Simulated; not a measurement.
# Cs3Pt: one candidate of a structure search, part 2 of 3

Where does this trial cell of Cs3Pt go when cell and atoms are let free?

DFT PBE, scalar-relativistic, plane waves, PAW. Earlier steps stand in the parts before.

## (3) Full relaxation

input.yaml reads:

```yaml
crystal:
  lattice:
    - [-3.53014181, 3.53014181, 3.53014181]
    - [3.53014181, -3.53014181, 3.53014181]
    - [3.53014181, 3.53014181, -3.53014181]
  atoms:
    - { symbol: Cs, position: [0.0, 0.5, 0.5] }
    - { symbol: Cs, position: [0.5, 0.0, 0.5] }
    - { symbol: Cs, position: [0.5, 0.5, 0.0] }
    - { symbol: Pt, position: [0.0, 0.0, 0.0] }
basis:
  ecutwfc: 420
kpoints:
  mp_grid: { grid: [10, 10, 10] }
hamiltonian:
  xc: pbe
scf:
  occupations: { method: gaussian, width: 0.1 }
output:
  forces: true
  stress: true
  eigenvalues: true
  write_density: true
  write_potential: true
  elf: true
  volumetric_format: npy
relax:
  adjacent_minimum: "off"
  f_tol: 0.01
  max_steps: 80
  cell: { stress_tol: 0.05 }
```

Started as:

```sh
$ dft run input.yaml --threads 1 --pin off --max-ram 2048MiB --backend cpu --events-out ev --progress --plain --runs-dir out
```

What it wrote:

```text
Warning: RAYON_NUM_THREADS=1 ignored (pool sized by the plan → 1); use --threads N
Engine: dft, aarch64-unknown-linux-gnu
Pseudopotentials: kind: paw
Pseudopotential: Cs, paw, valence charge 9, recommended cutoff 420 eV (normal), Cs.paw
Pseudopotential: Pt, paw, valence charge 18, recommended cutoff 420 eV (normal), Pt.paw
Functional definition: PBE
  parameter kappa = 0.804
  parameter beta = 0.06672455060314922
  exchange = pbe_x(kappa = kappa, mu = beta*pi^2/3)
  correlation = pbe_c(beta = beta)
Crystal: 4 atoms, lattice volume = 175.969 Å³
Basis set: ecut = 420 eV, 3463 PW (Γ), exchange–correlation on 90×90×90 points (8 copies of the dense FFT grid, shifted against one another)
Bands: 27, of which v1, the nominal top of the filled ones, is band 23 counted from 1 (22 counted from 0)
Symmetry: 48 space group operations
Space group: Im-3m (ITA 229), of the structure as read, at distance tolerance 5.6e-5 Å
k-points: 47 of 1000
Non-local potential: Cs, projectors of the file, l = 0: 3, l = 1: 2, l = 2: 2, l = 3: 2
Non-local potential: Pt, projectors of the file, l = 0: 3, l = 1: 2, l = 2: 2, l = 3: 1
PAW form: soft (Blöchl's): semilocal exchange-correlation on the pseudo side does not see the compensation charge
PAW one-centre angular grid: Cs, 194 points (default); XC on 64 Gauss nodes
PAW one-centre angular grid: Pt, 590 points (default); XC on 64 Gauss nodes
Initial density: superposition of atomic densities (neutral atoms: chi_scale 0, normalization atom), corrected by the library's trained network
Initial wavefunctions: pseudopotential atomic-orbital guess
Functional: x = pbe(κ = 0.804, μ = 0.2195149727645171), c = pbe(β = 0.06672455060314922)
SCF iter   1: F=—  HF=-29533.551095 eV  |F-HF|=—  |Δ(HF+E_count)|=         —  Δρ=4.54e-3  dr2=4.17e-2  ethr=1.77e-3  ⟨swp⟩=6.9  Hψ=5874  notcnv=0
preconditioner: auto → Kerker (q_TF=auto, 2.174 Å⁻¹)  [metal: Δε(μ)=0.017 eV  Ē_g=7.935 eV  σ=0.100 eV  W_gap=0.10  n_scr=18 (ndim 8)  ℏωp=15.6 eV  f_vac=0.000  D(μ)=3.89/eV (n_scr^D=18)]
SCF iter   2: F=—  HF=-29533.549635 eV  |F-HF|=—  |Δ(HF+E_count)|=   1.46e-3  Δρ=1.85e-3  dr2=5.17e-3  ethr=9.26e-5  ⟨swp⟩=2.0  Hψ=1908  notcnv=0
SCF iter   3: F=—  HF=-29533.551059 eV  |F-HF|=—  |Δ(HF+E_count)|=   1.42e-3  Δρ=1.11e-3  dr2=2.18e-3  ethr=1.15e-5  ⟨swp⟩=1.7  Hψ=1485  notcnv=0
SCF iter   4: F=—  HF=-29533.552563 eV  |F-HF|=—  |Δ(HF+E_count)|=   1.50e-3  Δρ=2.52e-4  dr2=3.07e-4  ethr=4.85e-6  ⟨swp⟩=2.2  Hψ=2026  notcnv=0  defer=1
SCF iter   5: F=—  HF=-29533.552592 eV  |F-HF|=—  |Δ(HF+E_count)|=   2.92e-5  Δρ=1.28e-4  dr2=5.03e-5  ethr=6.82e-7  ⟨swp⟩=2.1  Hψ=2062  notcnv=0
SCF iter   6: F=—  HF=-29533.552664 eV  |F-HF|=—  |Δ(HF+E_count)|=   7.24e-5  Δρ=2.22e-5  dr2=1.96e-6  ethr=1.12e-7  ⟨swp⟩=2.0  Hψ=1537  notcnv=0
SCF iter   7: F=—  HF=-29533.552664 eV  |F-HF|=—  |Δ(HF+E_count)|=   6.39e-9  Δρ=9.80e-6  dr2=4.10e-7  ethr=4.35e-9  ⟨swp⟩=2.2  Hψ=1997  notcnv=0
SCF iter   8: F=-29533.552664 eV  HF=-29533.552664 eV  |F-HF|=8.23e-9  |Δ(HF+E_count)|=   4.43e-8  Δρ=2.78e-6  dr2=3.57e-8  ethr=2.22e-10  ⟨swp⟩=10.6  Hψ=8752  notcnv=0
SCF 1 converged in 8 iterations: F = -29533.552664 eV  dr2 = 3.57e-8
relax step   1: F+E_penalty+E_count = -29533.55266435 eV  Δ(F+E_penalty+E_count) = +0.000e0 eV  max|allowed force component| = 5.404e-30 eV/Å  Δτ_max = 0.0000 Å  P = +2.031 GPa  Ω = 175.969 Å³  (8 SCF iters, dr2 threshold 1.00e-7 eV, accepted)
Crystal: 4 atoms, lattice volume = 188.977 Å³
Basis set: ecut = 420 eV, 3589 PW (Γ), exchange–correlation on 90×90×90 points (8 copies of the dense FFT grid, shifted against one another)
Initial density: handed on by an earlier stage of this run
Initial wavefunctions: those handed on with the density
iter 1 solved again at ethr=7.20e-4 eV; its pass at ethr=3.10e-3 eV (dr2=3.24e-1 eV) is discarded
SCF iter   1: F=—  HF=-29533.727100 eV  |F-HF|=—  |Δ(HF+E_count)|=         —  Δρ=8.55e-3  dr2=3.39e-1  ethr=7.20e-4  ⟨swp⟩=1.0  Hψ=6613  notcnv=0
preconditioner: auto → Kerker (q_TF=auto, 2.148 Å⁻¹)  [metal: Δε(μ)=0.033 eV  Ē_g=7.989 eV  σ=0.100 eV  W_gap=0.18  n_scr=42 (ndim 8)  ℏωp=15.0 eV  f_vac=0.000  D(μ)=3.54/eV (n_scr^D=18)]
SCF iter   2: F=—  HF=-29533.678852 eV  |F-HF|=—  |Δ(HF+E_count)|=   4.82e-2  Δρ=3.52e-3  dr2=2.07e-2  ethr=7.20e-4  ⟨swp⟩=2.0  Hψ=1708  notcnv=0
SCF iter   3: F=—  HF=-29533.676126 eV  |F-HF|=—  |Δ(HF+E_count)|=   2.73e-3  Δρ=1.18e-3  dr2=4.09e-3  ethr=4.60e-5  ⟨swp⟩=2.0  Hψ=1890  notcnv=0
SCF iter   4: F=—  HF=-29533.675168 eV  |F-HF|=—  |Δ(HF+E_count)|=   9.57e-4  Δρ=2.54e-4  dr2=1.69e-4  ethr=9.10e-6  ⟨swp⟩=2.0  Hψ=1584  notcnv=0
SCF iter   5: F=—  HF=-29533.675229 eV  |F-HF|=—  |Δ(HF+E_count)|=   6.05e-5  Δρ=1.32e-4  dr2=1.02e-4  ethr=3.75e-7  ⟨swp⟩=2.0  Hψ=2276  notcnv=0
SCF iter   6: F=—  HF=-29533.675214 eV  |F-HF|=—  |Δ(HF+E_count)|=   1.46e-5  Δρ=1.91e-5  dr2=1.31e-6  ethr=2.26e-7  ⟨swp⟩=2.0  Hψ=1566  notcnv=0
SCF iter   7: F=-29533.675214 eV  HF=-29533.675214 eV  |F-HF|=1.10e-7  |Δ(HF+E_count)|=   6.28e-8  Δρ=8.04e-6  dr2=2.77e-7  ethr=8.89e-10  ⟨swp⟩=11.9  Hψ=10069  notcnv=0
SCF 2 converged in 7 iterations: F = -29533.675214 eV  dr2 = 2.77e-7
relax step   2: F+E_penalty+E_count = -29533.67521437 eV  Δ(F+E_penalty+E_count) = -1.226e-1 eV  max|allowed force component| = 5.836e-30 eV/Å  Δτ_max = 0.0000 Å  P = +1.059 GPa  Ω = 188.977 Å³  energy of the carried Pulay correction = -4.520e-4 eV  (7 SCF iters, dr2 threshold 4.00e-7 eV, accepted)
Crystal: 4 atoms, lattice volume = 205.513 Å³
Basis set: ecut = 420 eV, 4093 PW (Γ), exchange–correlation on 90×90×90 points (8 copies of the dense FFT grid, shifted against one another)
iter 1 solved again at ethr=1.01e-3 eV; its pass at ethr=3.10e-3 eV (dr2=4.55e-1 eV) is discarded
SCF iter   1: F=—  HF=-29533.810208 eV  |F-HF|=—  |Δ(HF+E_count)|=         —  Δρ=9.66e-3  dr2=4.76e-1  ethr=1.01e-3  ⟨swp⟩=1.0  Hψ=6649  notcnv=0
preconditioner: auto → Kerker (q_TF=auto, 2.118 Å⁻¹)  [metal: Δε(μ)=0.043 eV  Ē_g=7.947 eV  σ=0.100 eV  W_gap=0.24  n_scr=42 (ndim 8)  ℏωp=14.4 eV  f_vac=0.000  D(μ)=3.94/eV (n_scr^D=18)]
SCF iter   2: F=—  HF=-29533.743471 eV  |F-HF|=—  |Δ(HF+E_count)|=   6.67e-2  Δρ=4.18e-3  dr2=3.39e-2  ethr=1.01e-3  ⟨swp⟩=2.0  Hψ=1738  notcnv=0
SCF iter   3: F=—  HF=-29533.739134 eV  |F-HF|=—  |Δ(HF+E_count)|=   4.34e-3  Δρ=1.32e-3  dr2=5.79e-3  ethr=7.53e-5  ⟨swp⟩=2.0  Hψ=1880  notcnv=0
SCF iter   4: F=—  HF=-29533.737943 eV  |F-HF|=—  |Δ(HF+E_count)|=   1.19e-3  Δρ=3.64e-4  dr2=3.42e-4  ethr=1.29e-5  ⟨swp⟩=2.0  Hψ=1569  notcnv=0
SCF iter   5: F=—  HF=-29533.737994 eV  |F-HF|=—  |Δ(HF+E_count)|=   5.04e-5  Δρ=1.61e-4  dr2=1.80e-4  ethr=7.61e-7  ⟨swp⟩=2.0  Hψ=1556  notcnv=0
SCF iter   6: F=—  HF=-29533.737970 eV  |F-HF|=—  |Δ(HF+E_count)|=   2.39e-5  Δρ=4.26e-5  dr2=1.47e-5  ethr=4.00e-7  ⟨swp⟩=1.9  Hψ=1435  notcnv=0
SCF iter   7: F=-29533.737968 eV  HF=-29533.737968 eV  |F-HF|=2.49e-8  |Δ(HF+E_count)|=   1.90e-6  Δρ=6.65e-6  dr2=1.94e-7  ethr=8.89e-10  ⟨swp⟩=10.1  Hψ=10494  notcnv=0
SCF 3 converged in 7 iterations: F = -29533.737968 eV  dr2 = 1.94e-7
relax step   3: F+E_penalty+E_count = -29533.73796769 eV  Δ(F+E_penalty+E_count) = -6.275e-2 eV  max|allowed force component| = 6.162e-30 eV/Å  Δτ_max = 0.0000 Å  P = +0.226 GPa  Ω = 205.513 Å³  energy of the carried Pulay correction = -9.823e-4 eV  (7 SCF iters, dr2 threshold 4.00e-7 eV, accepted)
Crystal: 4 atoms, lattice volume = 210.511 Å³
iter 1 solved again at ethr=8.98e-5 eV; its pass at ethr=3.10e-3 eV (dr2=4.04e-2 eV) is discarded
SCF iter   1: F=—  HF=-29533.747669 eV  |F-HF|=—  |Δ(HF+E_count)|=         —  Δρ=2.87e-3  dr2=4.35e-2  ethr=8.98e-5  ⟨swp⟩=1.1  Hψ=6469  notcnv=0
preconditioner: auto → Kerker (q_TF=auto, 2.110 Å⁻¹)  [metal: Δε(μ)=0.004 eV  Ē_g=7.840 eV  σ=0.100 eV  W_gap=0.02  n_scr=42 (ndim 8)  ℏωp=14.2 eV  f_vac=0.000  D(μ)=4.03/eV (n_scr^D=18)]
SCF iter   2: F=—  HF=-29533.742442 eV  |F-HF|=—  |Δ(HF+E_count)|=   5.23e-3  Δρ=1.43e-3  dr2=4.89e-3  ethr=8.98e-5  ⟨swp⟩=2.0  Hψ=1550  notcnv=0
SCF iter   3: F=—  HF=-29533.741811 eV  |F-HF|=—  |Δ(HF+E_count)|=   6.31e-4  Δρ=3.60e-4  dr2=3.77e-4  ethr=1.09e-5  ⟨swp⟩=2.0  Hψ=1505  notcnv=0
SCF iter   4: F=—  HF=-29533.741729 eV  |F-HF|=—  |Δ(HF+E_count)|=   8.17e-5  Δρ=7.05e-5  dr2=1.25e-5  ethr=8.37e-7  ⟨swp⟩=2.1  Hψ=1628  notcnv=0
SCF iter   5: F=—  HF=-29533.741819 eV  |F-HF|=—  |Δ(HF+E_count)|=   8.99e-5  Δρ=3.26e-5  dr2=5.04e-6  ethr=2.78e-8  ⟨swp⟩=2.0  Hψ=2328  notcnv=0
SCF iter   6: F=—  HF=-29533.741819 eV  |F-HF|=—  |Δ(HF+E_count)|=   6.61e-7  Δρ=5.10e-6  dr2=1.53e-7  ethr=1.12e-8  ⟨swp⟩=2.0  Hψ=1503  notcnv=0
SCF iter   7: F=-29533.741819 eV  HF=-29533.741819 eV  |F-HF|=2.30e-9  |Δ(HF+E_count)|=   8.62e-9  Δρ=1.88e-6  dr2=1.71e-8  ethr=2.84e-10  ⟨swp⟩=10.0  Hψ=9107  notcnv=0
SCF 4 converged in 7 iterations: F = -29533.741819 eV  dr2 = 1.71e-8
relax step   4: F+E_penalty+E_count = -29533.74181851 eV  Δ(F+E_penalty+E_count) = -3.851e-3 eV  max|allowed force component| = 5.430e-30 eV/Å  Δτ_max = 0.0000 Å  P = +0.034 GPa  Ω = 210.511 Å³  energy of the carried Pulay correction = -1.134e-3 eV  (7 SCF iters, dr2 threshold 1.28e-7 eV, accepted)
Initial wavefunctions: pseudopotential atomic-orbital guess (no wavefunctions were taken with the density)
iter 1 solved again at ethr=6.03e-6 eV; its pass at ethr=3.10e-3 eV (dr2=2.71e-3 eV) is discarded
SCF iter   1: F=—  HF=-29533.741598 eV  |F-HF|=—  |Δ(HF+E_count)|=         —  Δρ=1.77e-4  dr2=3.56e-6  ethr=6.03e-6  ⟨swp⟩=3.0  Hψ=8858  notcnv=0
eigensolver tolerance schedule: the retry pair's looser diagonalisation over-reported the residual by 760.74 of it (diagonalisation noise at an unbounded share of the residual, at the tolerance the schedule requests for it); recorded, not acted on — ethr = c·dr2/N_el stays at c = 1.0e-1
preconditioner: auto → Kerker (q_TF=auto, 2.110 Å⁻¹)  [metal: Δε(μ)=0.011 eV  Ē_g=7.807 eV  σ=0.100 eV  W_gap=0.06  n_scr=42 (ndim 8)  ℏωp=14.2 eV  f_vac=0.000  D(μ)=4.01/eV (n_scr^D=18)]
SCF iter   2: F=—  HF=-29533.742775 eV  |F-HF|=—  |Δ(HF+E_count)|=   1.18e-3  Δρ=8.98e-5  dr2=1.13e-6  ethr=7.91e-9  ⟨swp⟩=2.4  Hψ=2370  notcnv=0
SCF iter   3: F=—  HF=-29533.743108 eV  |F-HF|=—  |Δ(HF+E_count)|=   3.33e-4  Δρ=3.18e-5  dr2=2.59e-7  ethr=2.51e-9  ⟨swp⟩=2.0  Hψ=2330  notcnv=0
SCF iter   4: F=—  HF=-29533.743152 eV  |F-HF|=—  |Δ(HF+E_count)|=   4.36e-5  Δρ=1.65e-6  dr2=6.27e-9  ethr=5.75e-10  ⟨swp⟩=2.0  Hψ=1577  notcnv=0
SCF iter   5: F=—  HF=-29533.743152 eV  |F-HF|=—  |Δ(HF+E_count)|=   6.58e-9  Δρ=4.03e-7  dr2=8.36e-10  ethr=1.39e-11  ⟨swp⟩=2.0  Hψ=1581  notcnv=0
SCF iter   6: F=—  HF=-29533.743152 eV  |F-HF|=—  |Δ(HF+E_count)|=  3.71e-10  Δρ=2.08e-7  dr2=2.13e-10  ethr=1.86e-12  ⟨swp⟩=2.3  Hψ=1710  notcnv=0
SCF iter   7: F=-29533.743152 eV  HF=-29533.743152 eV  |F-HF|=7.28e-12  |Δ(HF+E_count)|=  4.37e-11  Δρ=3.26e-8  dr2=2.26e-12  ethr=1.00e-12  ⟨swp⟩=5.1  Hψ=6524  notcnv=0
SCF 5 converged in 7 iterations: F = -29533.743152 eV  dr2 = 2.26e-12
relax step   5: F+E_penalty+E_count = -29533.74315160 eV  Δ(F+E_penalty+E_count) = -1.333e-3 eV  max|allowed force component| = 5.309e-30 eV/Å  Δτ_max = 0.0000 Å  P = +0.047 GPa  Ω = 210.511 Å³  stress off target by 4.68e-2 GPa  SCF on the basis re-selected at this cell (its energy is not comparable with the rows above)  (7 SCF iters)
basis re-selected at this cell: Δ(F+E_penalty+E_count) = -1.333e-3 eV, ΔP = +0.012 GPa vs the last step (what re-selecting the basis moved, of the pressure what is left beyond the Pulay correction that the steps carried, after the strain that the cell walked since its last selection, with what the two solves' SCF thresholds leave and, on support functions, any second-order correction that the steps lacked; it is no measure of the basis error at this ecutwfc). This SCF's stress stands 4.68e-2 GPa from its target on what of the cell is left free (relax.cell.stress_tol is 5.00e-2 GPa) and its largest allowed force component is 5.31e-30 eV/Å (relax.f_tol is 1.00e-2 eV/Å): within both
SCF converged after 7 iterations
Free energy (F): -29533.743152 eV
Harris-Foulkes:  -29533.743152 eV  (|F-HF|=7.28e-12)
Internal energy: -29533.723128 eV  (E = F + TS)
E sigma→0 (E₀):  -29533.733140 eV
Entropy (-TS):   -0.020024 eV (-5.006 meV/atom)
Fermi energy:    6.406268 eV
--- Per-component energies (eV) ---
  E_band       = -566.047254
  E_kinetic    = 1066.796873
  E_local      = -4152.300099  (includes V_loc(G=0)·N_el)
  E_nonlocal   = 292.878886
  E_hartree    = 1630.020075
  E_xc         = -783.023514
  E_vxc        = -679.693606  (∫ρ·V_xc dr)
  E_paw        = -24655.662088  (= ΣΔE_a)
  E_vpaw       = -353.769594  (= ΣTr[D̂ρ^β])
  E_aug_tail   = 0.000193  (compensation charges beyond the density's cutoff)
  E_ewald      = -2932.433454
  E_smearing   = -0.020024  (= −TS)
  E_closure    = -0.000000  (closes the sum)
  Σ components = -29533.743152   (vs F -29533.743152, Δ=0.00e0)
--- Forces (eV/Å), atoms counted from 1 ---
  atom   1  Cs     0.00000000    -0.00000000     0.00000000
  atom   2  Cs     0.00000000    -0.00000000     0.00000000
  atom   3  Cs     0.00000000    -0.00000000    -0.00000000
  atom   4  Pt    -0.00000000     0.00000000     0.00000000
  max |Σ_I F_I| component: 1.32e-29 eV/Å
--- Stress (GPa, compression-positive) ---
        0.046841       0.000000      -0.000000
       -0.000000       0.046841      -0.000000
       -0.000000      -0.000000       0.046841
  P = ⅓ Tr σ = 0.0468 GPa (0.468 kbar)
--- Band table (eV; the first three rows and the last of 47) ---
  k-point 0: bands = ["-90.1981", "-44.4480", "-44.4480", "-44.4480", "-17.7067", "-17.4231", "-17.4231", "-5.2512", "-5.2512", "-5.2512", "-4.1299", "-4.1299", "-4.1299", "-3.6716", "-3.6716", "-3.6716", "3.4170", "4.7738", "4.7738", "4.7738", "4.9515", "4.9515", "6.8495", "6.9388", "6.9388", "6.9388", "7.6697"]
  k-point 1: bands = ["-90.1981", "-44.4480", "-44.4480", "-44.4480", "-17.7006", "-17.4295", "-17.4235", "-5.2527", "-5.2208", "-5.2183", "-4.1422", "-4.1295", "-4.1283", "-3.7172", "-3.7129", "-3.6742", "3.4915", "4.7935", "4.7993", "4.8055", "4.9593", "4.9724", "6.8324", "6.9143", "6.9722", "6.9876", "7.6996"]
  k-point 2: bands = ["-90.1981", "-44.4480", "-44.4480", "-44.4480", "-17.6831", "-17.4477", "-17.4245", "-5.2565", "-5.1314", "-5.1217", "-4.1776", "-4.1337", "-4.1240", "-3.8422", "-3.8255", "-3.6809", "3.6983", "4.8444", "4.8692", "4.8860", "4.9830", "5.0303", "6.6920", "6.8476", "7.1391", "7.1535", "7.8039"]
  k-point 46: bands = ["-90.1981", "-44.4480", "-44.4480", "-44.4480", "-17.6070", "-17.6070", "-17.3378", "-5.3089", "-5.3089", "-5.3089", "-4.0730", "-4.0730", "-4.0730", "-3.6935", "-3.6935", "-3.6935", "4.0338", "4.9455", "4.9455", "5.0171", "5.0171", "5.0171", "7.1505", "7.1505", "7.8460", "7.8460", "7.8460"]
--- Relaxed structure (4 steps of the walk, 4 accepted, 1 SCFs on fresh bases) ---
  F+E_penalty+E_count = -29533.74315160 eV   max|allowed force component| = 5.309e-30 eV/Å   (the final SCF, on the basis selected at the relaxed cell)
  cell:  # Å, volume = 210.5106 Å³
    - [-3.747468247379301, 3.747468247379301, 3.747468247379301]
    - [3.747468247379301, -3.747468247379301, 3.747468247379301]
    - [3.747468247379301, 3.747468247379301, -3.747468247379301]
  atoms:
    - { symbol: Cs, position: [-2.562869970285816e-34, 0.5, 0.5] }
    - { symbol: Cs, position: [0.5, -1.716650836369248e-35, 0.5] }
    - { symbol: Cs, position: [0.5, 0.5, -2.2137580729726056e-34] }
    - { symbol: Pt, position: [-2.5573467300153628e-36, 8.95071355489565e-36, 7.67204018988011e-36] }
```

It took 64 s on 1 thread of Arm Neoverse V2, shared host; peak memory 0.56 GiB.

Relaxation path:

| step | energy from step 1 (eV/cell) | largest force component (eV/Å) | pressure (GPa) | volume (Å³) |
| --- | --- | --- | --- | --- |
| 1 | 0.0000 | 0.0000 | 2.03 | 175.97 |
| 2 | -0.1226 | 0.0000 | 1.06 | 188.98 |
| 3 | -0.1853 | 0.0000 | 0.23 | 205.51 |
| 4 | -0.1892 | 0.0000 | 0.03 | 210.51 |
| 5 | -0.1905 | 0.0000 | 0.05 | 210.51 |

Step 1 is the start. Step 5 repeats the geometry before it on a plane-wave basis chosen anew for that cell, so its energy need not be comparable with the rows above.

Lengths and angles in the start's conventional setting:

|  | before | after | change |
| --- | --- | --- | --- |
| a (Å) | 7.060 | 7.495 | +6.2 % |
| b (Å) | 7.060 | 7.495 | +6.2 % |
| c (Å) | 7.060 | 7.495 | +6.2 % |
| volume (Å³/atom) | 43.99 | 52.63 | +19.6 % |
| shortest distance (Å) | 3.530 | 3.747 | +6.2 % |
| space group (0.01 Å) | Im-3m | Im-3m | same |

The run keeps the 48 symmetry operations of the start, so it could not have lowered the symmetry.

Axes a, b and c in the maps are those of this run's conventional cell (a, b, c = 7.495, 7.495, 7.495 Å).

Density in a lattice plane of the grid's cell (edges 7.49 and 7.49 Å, at 0.000 of the third edge), which holds Cs and Pt.

Values in e/Å³, 12 rows by 12 columns:
```
 4.92  1.53  0.20  0.06  0.19  0.94  1.09  0.94  0.19  0.06  0.20  1.52
 0.33  0.20  0.07  0.03  0.05  0.19  0.34  0.19  0.05  0.03  0.07  0.20
 0.08  0.06  0.03  0.02  0.02  0.04  0.06  0.04  0.02  0.02  0.03  0.06
 0.33  0.19  0.05  0.02  0.05  0.19  0.34  0.19  0.05  0.02  0.05  0.19
 1.07  0.94  0.19  0.04  0.19  0.95  1.09  0.95  0.19  0.04  0.19  0.94
 0.01  1.09  0.34  0.06  0.34  1.09  0.01  1.09  0.34  0.06  0.34  1.09
 1.07  0.94  0.19  0.04  0.19  0.95  1.09  0.95  0.19  0.04  0.19  0.94
 0.33  0.19  0.05  0.02  0.05  0.19  0.34  0.19  0.05  0.02  0.05  0.19
 0.08  0.06  0.03  0.02  0.02  0.04  0.06  0.04  0.02  0.02  0.03  0.06
 0.33  0.20  0.07  0.03  0.05  0.19  0.34  0.19  0.05  0.03  0.07  0.20
 4.92  1.52  0.20  0.06  0.19  0.94  1.09  0.94  0.19  0.06  0.20  1.53
12.09  4.92  0.33  0.08  0.33  1.07  0.01  1.07  0.33  0.08  0.33  4.92
```
Columns run along the first of these edges and rows up along the second, over one cell in 12 and 12 even steps from the bottom left corner. Atoms in the plane (fractional): Cs at (0.50, 0.00), Cs at (0.50, 0.50), Cs at (0.00, 0.50), Pt at (0.00, 0.00).

ELF in the same plane.

Ten even steps from ' ' (0.02) to '@' (0.88):
```
####**==--::  ..**@@@@++..++@@@@**..  ::--==**##
**++==----::..  ==%%@@@@@@@@@@%%==  ..::----==++
==--------::..  ..++%%@@@@@@%%++..  ..::--------
----------::..    ..::--==--::..    ..::--------
      ......                          ......    
::::..            ..::--==--::..            ..::
@@%%##==..      ::++%%@@@@@@%%++::      ..==##%%
@@@@@@@@++..  ..++@@@@@@@@@@@@@@++..  ..++@@@@@@
::++@@@@%%::  ::%%@@@@==..++@@@@%%::  ::%%@@@@++
  ..##@@%%::  ::%%@@##..  ..##@@%%::  ::%%@@##..
::++@@@@%%::  ::%%@@@@++..==@@@@%%::  ::%%@@@@++
@@@@@@@@++..  ..++@@@@@@@@@@@@@@++..  ..++@@@@@@
@@%%##==..      ::++%%@@@@@@%%++::      ..==##%%
::::..            ..::--==--::..            ..::
      ......                          ......    
----------::..    ..::--==--::..    ..::--------
==--------::..  ..++%%@@@@@@%%++..  ..::--------
**++==----::..  ==%%@@@@@@@@@@%%==  ..::----==++
####**==--::  ..**@@@@++..++@@@@**..  ::--==**##
####**==--::  ..##@@%%..  ..%%@@##..  ::--==**##
```
Columns run along the first of these edges and rows up along the second, over one cell in 24 and 20 even steps from the bottom left corner. Atoms in the plane (fractional): Cs at (0.50, 0.00), Cs at (0.50, 0.50), Cs at (0.00, 0.50), Pt at (0.00, 0.00).

Both are smooth fields of the valence electrons: close to the nuclei they are not physical.

[end of part 2 of 3]
